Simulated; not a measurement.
# NiI3: the cost of one run

Method: DFT PBE without U, plane waves, PAW.

## (1) Starting point

The structure is cubic, space group Pm-3m (No. 221). The conventional cell has a = 5.637 Å, b = 5.637 Å, c = 5.637 Å, α = 90.00°, β = 90.00°, γ = 90.00°. Ni (site symmetry m-3m) has 6 I at 2.82 Å in its first shell of neighbours. Around I (site symmetry 4/mmm) lie 2 Ni at 2.82 Å.

Coordinates:

```
CELL_PARAMETERS angstrom
5.63709 0.00000 0.00000
0.00000 5.63709 0.00000
0.00000 0.00000 5.63709
ATOMIC_POSITIONS crystal
Ni 0.00000 0.00000 0.00000
I 0.50000 0.00000 0.00000
I 0.00000 0.00000 0.50000
I 0.00000 0.50000 0.00000
```

Magnetic order typed: ferromagnetic.

An earlier series on this cell reached its lowest free state from «from atoms, default search», perhaps among other starts (it ended with site moments under 0.05 μB).

## (2) Random orbitals: single harmonics, second filling

File input.yaml:

```yaml
crystal:
  lattice:
    - [5.63708717, 0.0, 0.0]
    - [0.0, 5.63708717, 0.0]
    - [0.0, 0.0, 5.63708717]
  atoms:
    - { symbol: Ni, position: [0.0, 0.0, 0.0], spin: 1.0 }
    - { symbol: I, position: [0.5, 0.0, 0.0] }
    - { symbol: I, position: [0.0, 0.0, 0.5] }
    - { symbol: I, position: [0.0, 0.5, 0.0] }
basis:
  ecutwfc: 420
  ecutrho_ratio: 4
kpoints:
  mp_grid: { grid: [4, 4, 4] }
hamiltonian:
  xc: pbe
  hubbard:
    sites:
      - { site: 0, l: d, u_eff: 0.0, starting_ns: [{ spin: up, occupation_matrix: s0up }, { spin: down, occupation_matrix: s0down }] }
    occupation_matrices:
      s0up:
        matrix:
          - [0.97, 0.0, 0.0, 0.0, 0.0]
          - [0.0, 0.97, 0.0, 0.0, 0.0]
          - [0.0, 0.0, 0.97, 0.0, 0.0]
          - [0.0, 0.0, 0.0, 0.02, 0.0]
          - [0.0, 0.0, 0.0, 0.0, 0.97]
      s0down:
        matrix:
          - [0.97, 0.0, 0.0, 0.0, 0.0]
          - [0.0, 0.97, 0.0, 0.0, 0.0]
          - [0.0, 0.0, 0.02, 0.0, 0.0]
          - [0.0, 0.0, 0.0, 0.97, 0.0]
          - [0.0, 0.0, 0.0, 0.0, 0.02]
    ns_hold: { iters: 5 }
scf:
  occupations: { method: gaussian, width: 0.05 }
  lower_state_search: "off"
  max_iter: 150
output:
  forces: true
  stress: true
  eigenvalues: true
  populations: true
  hubbard: { sites: [{ site: 0, l: d }] }
magnetization:
  spin_polarized: true
```

The typed matrices put 0.97 on the chosen orbitals and 0.02 on the others, and are held for 5 cycles.

Command:

```bash
$ dft run input.yaml --threads 2 --pin off --max-ram 3072MiB --backend cpu --events-out ev --progress --plain --runs-dir out
```

**Question.** How long does this run take on 2 threads of AMD EPYC 7R43 (Zen 3), shared host, and how much memory does it need?

About 39 s, with a peak of 0.75 GiB.
